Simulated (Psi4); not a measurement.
# UTPSSh/def2-SVPD run of GaHClO (SMILES [O][GaH][Cl])

Aim: the vertical electron affinity of GaHClO at UTPSSh/def2-SVPD, from 2 runs. 

The results are computed with Psi4 1.11.

## Step 1: The structure to begin with

The species is GaHClO (4 atoms), meant as a doublet with charge 0. SMILES: `[O][GaH][Cl]`. Geometry: relaxed at PBE0-D4/def2-TZVP.

Bond lengths: O1–Ga2 1.796 Å, Ga2–Cl3 2.128 Å, Ga2–H4 1.543 Å. Angles: O1–Ga2–Cl3 112.7°, O1–Ga2–H4 122.7°, Cl3–Ga2–H4 124.6°.

## Step 2: Energy and gradient at UTPSSh/def2-SVPD

File clgaho.in:

```
memory 2200 MB

molecule system {
  0 2
  O     -1.739800    -0.117700    -0.212200
  Ga     0.030900     0.144300    -0.061200
  Cl     1.050700    -1.557300     0.708800
  H      0.713700     1.470500    -0.455700
  units angstrom
  symmetry c1
}

set globals {
  basis def2-SVPD
  reference uks
  puream true
  e_convergence 1e-09
  d_convergence 1e-08
  scf_type pk
  dft_radial_points 99
  dft_spherical_points 590
  maxiter 100
}

E, wfn = gradient('tpssh', return_wfn=True)
```

Command:

```console
$ psi4 clgaho.in clgaho.out -n 1
```

clgaho.out (excerpt; [...] marks lines left out):

```text
[...]
  Running in c1 symmetry.
[...]
  Nuclear repulsion =  240.936454910321658
[...]
  Multiplicity = 2
[...]
  Nalpha       = 29
  Nbeta        = 28
[...]
    Number of basis functions: 96
[...]
   @UKS iter   1: -2458.07241187982572   -1.05637e+00   2.85303e-02 DIIS/ADIIS
[...]
   @UKS iter  19: -2460.43248042696450   -4.54747e-13   5.51317e-09 DIIS
[...]
   @S^2 Observed:                7.541546807E-01
[...]
    Orbital Energies [Eh]
    ---------------------
    Alpha Occupied:
       1A   -372.316224     2A   -101.370157     3A    -45.773138
       4A    -40.511256     5A    -40.507956     6A    -40.506821
       7A    -19.136790     8A     -9.394208     9A     -7.147261
      10A     -7.141454    11A     -7.140584    12A     -5.491834
      13A     -3.777675    14A     -3.770753    15A     -3.767360
      16A     -0.956782    17A     -0.854972    18A     -0.839175
      19A     -0.837237    20A     -0.836107    21A     -0.822392
      22A     -0.785875    23A     -0.463979    24A     -0.411544
      25A     -0.368146    26A     -0.354235    27A     -0.343262
      28A     -0.323891    29A     -0.318027
    Alpha Virtual:
[...]
  @UKS Final Energy: -2460.43248042696450
   => Energetics <=
    Nuclear Repulsion Energy =            240.9364549103216575
    One-Electron Energy =               -3902.0253301156290036
    Two-Electron Energy =                1301.9087017206281871
    DFT Exchange-Correlation Energy =    -101.2523069422854860
    Empirical Dispersion Energy =           0.0000000000000000
    VV10 Nonlocal Energy =                  0.0000000000000000
    Total Energy =                      -2460.4324804269649576
[...]
 Multipole Moments:
 ------------------------------------------------------------------------------------
     Multipole            Electronic (a.u.)      Nuclear  (a.u.)        Total (a.u.)
 ------------------------------------------------------------------------------------
 L = 1.  Multiply by 2.5417464519 to convert [e a0] to [Debye]
 Dipole X            :          0.3082776            0.1307370            0.4390146
 Dipole Y            :          1.2112547           -0.5616012            0.6496534
 Dipole Z            :         -0.4021795            0.2243643           -0.1778152
 Magnitude           :                                                    0.8039911
[...]
  -Total Gradient:
     Atom            X                  Y                   Z
    ------   -----------------  -----------------  -----------------
       1        0.006667365024     0.001071318273     0.000527671596
       2       -0.002566173684    -0.008496696732     0.002804501658
       3       -0.004229686392     0.007130823071    -0.003228905285
       4        0.000102406217     0.000297420869    -0.000108085798
[...]
```

It took 79 s on 1 thread of AMD EPYC 7R43 (Zen 3), shared host; peak memory 1 GiB.

## Step 3: The singlet anion at the same level

File job.json:

```json
{
  "schema_name": "qcschema_input",
  "schema_version": 1,
  "molecule": {
    "schema_name": "qcschema_molecule",
    "schema_version": 2,
    "symbols": ["O", "Ga", "Cl", "H"],
    "geometry": [-3.28774551, -0.22242076, -0.40099988, 0.05839254, 0.27268748, -0.11565124, 1.98553524, -2.94287049, 1.33943788, 1.34869754, 2.77884227, -0.86114819],
    "molecular_charge": -1,
    "molecular_multiplicity": 1,
    "fix_symmetry": "c1"
  },
  "driver": "gradient",
  "model": {
    "method": "tpssh",
    "basis": "def2-SVPD"
  },
  "keywords": {
    "puream": true,
    "e_convergence": 1e-09,
    "d_convergence": 1e-08,
    "scf_type": "pk",
    "dft_radial_points": 99,
    "dft_spherical_points": 590,
    "scf_properties": ["DIPOLE", "QUADRUPOLE", "WIBERG_LOWDIN_INDICES"]
  }
}
```

Command:

```console
$ psi4 --qcschema job.json -n 1 --memory 2200MB
```

stdout (excerpt; [...] marks lines left out):

```text
[...]
  Running in c1 symmetry.
[...]
  Nuclear repulsion =  240.936455086215517
[...]
  Multiplicity = 1
[...]
  Nalpha       = 29
  Nbeta        = 29
[...]
    Number of basis functions: 96
[...]
   @RKS iter   1: -2458.38129827429930   -1.36526e+00   2.82517e-02 DIIS/ADIIS
[...]
   @RKS iter  14: -2460.53130894680999   -3.63798e-12   6.61127e-09 DIIS
[...]
  @RKS Final Energy: -2460.53130894680999
   => Energetics <=
    Nuclear Repulsion Energy =            240.9364550862155170
    One-Electron Energy =               -3915.7231927159277802
    Two-Electron Energy =                1315.7191435636482311
    DFT Exchange-Correlation Energy =    -101.4637148807459681
    Empirical Dispersion Energy =           0.0000000000000000
    VV10 Nonlocal Energy =                  0.0000000000000000
    Total Energy =                      -2460.5313089468099861
[...]
 Multipole Moments:
 ------------------------------------------------------------------------------------
     Multipole            Electronic (a.u.)      Nuclear  (a.u.)        Total (a.u.)
 ------------------------------------------------------------------------------------
 L = 1.  Multiply by 2.5417464519 to convert [e a0] to [Debye]
 Dipole X            :          1.7694482            0.1307370            1.9001852
 Dipole Y            :          0.7791236           -0.5616012            0.2175223
 Dipole Z            :         -0.0385943            0.2243643            0.1857700
 Magnitude           :                                                    1.9215957
 L = 2.  Multiply by 1.3450342976 to convert [e a0^2] to [Debye ang]
 Quadrupole XX       :       -194.9194936          153.4437809          -41.4757127
 Quadrupole XY       :         84.0901331          -81.6901537            2.3999793
[...]
  -Total Gradient:
     Atom            X                  Y                   Z
    ------   -----------------  -----------------  -----------------
       1       -0.036751345752    -0.007679165394    -0.002319389900
       2        0.077480284365    -0.013572499255     0.015858341277
       3       -0.026864529598     0.026109355463    -0.013387506450
       4       -0.013891487789    -0.004855497712    -0.000156152723
[...]
```

The result, in JSON:

```text
{
 "driver": "gradient",
 "model": {
  "method": "tpssh",
  "basis": "def2-SVPD"
 },
 "success": true,
 "return_result": [-0.036751345752347564, -0.007679165394387042, -0.0023193899003769447, 0.07748028436481524, -0.013572499254568566, 0.015858341276895824, -0.02686452959757578, 0.026109355463461784, -0.01338750645046767, -0.01389148778902003, -0.004855497712006274, -0.00015615272315609025],
 "properties": {
  "calcinfo_nbasis": 96,
  "calcinfo_nmo": 96,
  "calcinfo_nalpha": 29,
  "calcinfo_nbeta": 29,
  "calcinfo_natom": 4,
  "nuclear_repulsion_energy": 240.93645508621552,
  "return_energy": -2460.53130894681,
  "return_gradient": [-0.036751345752347564, -0.007679165394387042, -0.0023193899003769447, 0.07748028436481524, -0.013572499254568566, 0.015858341276895824, -0.02686452959757578, 0.026109355463461784, -0.01338750645046767, -0.01389148778902003, -0.004855497712006274, -0.00015615272315609025],
  "scf_one_electron_energy": -3915.723192715928,
  "scf_two_electron_energy": 1315.7191435636482,
  "scf_xc_energy": -101.46371488074597,
  "scf_dipole_moment": [1.9001851659145632, 0.21752233674412835, 0.1857700356616051],
  "scf_total_energy": -2460.53130894681,
  "scf_total_gradient": [-0.036751345752347564, -0.007679165394387042, -0.0023193899003769447, 0.07748028436481524, -0.013572499254568566, 0.015858341276895824, -0.02686452959757578, 0.026109355463461784, -0.01338750645046767, -0.01389148778902003, -0.004855497712006274, -0.00015615272315609025],
  "scf_iterations": 14
 }
}
```

Run time: 38 s. Hardware: 1 thread of AMD EPYC 7R43 (Zen 3), shared host; peak memory 1 GiB.

## Step 4: What came out

Level: UTPSSh/def2-SVPD.

| quantity | value |
| --- | --- |
| doublet GaHClO: total energy | -2460.43248 Eh |
| doublet GaHClO: dipole moment | 2.04 D |
| doublet GaHClO: HOMO energy (highest over α and β) | -8.34 eV |
| doublet GaHClO: LUMO energy (lowest over α and β) | -5.34 eV |
| doublet GaHClO: ⟨S²⟩ | 0.754 |
| doublet GaHClO: largest force on an atom | 0.479 eV/Å |
| singlet anion: total energy | -2460.53131 Eh |
| singlet anion: HOMO energy | -0.14 eV |
| singlet anion: LUMO energy | 3.63 eV |
| singlet anion: HOMO–LUMO gap (to an unbound level, set by the basis) | 3.77 eV |
| singlet anion: largest force on an atom | 4.126 eV/Å |
| vertical electron affinity (to the singlet anion) | 2.689 eV |

**Reading.** At fixed nuclei the extra electron is bound by 2.69 eV (62 kcal/mol). The largest force (doublet GaHClO) is 0.48 eV/Å: the shape isn't a stationary point for this species at this level.
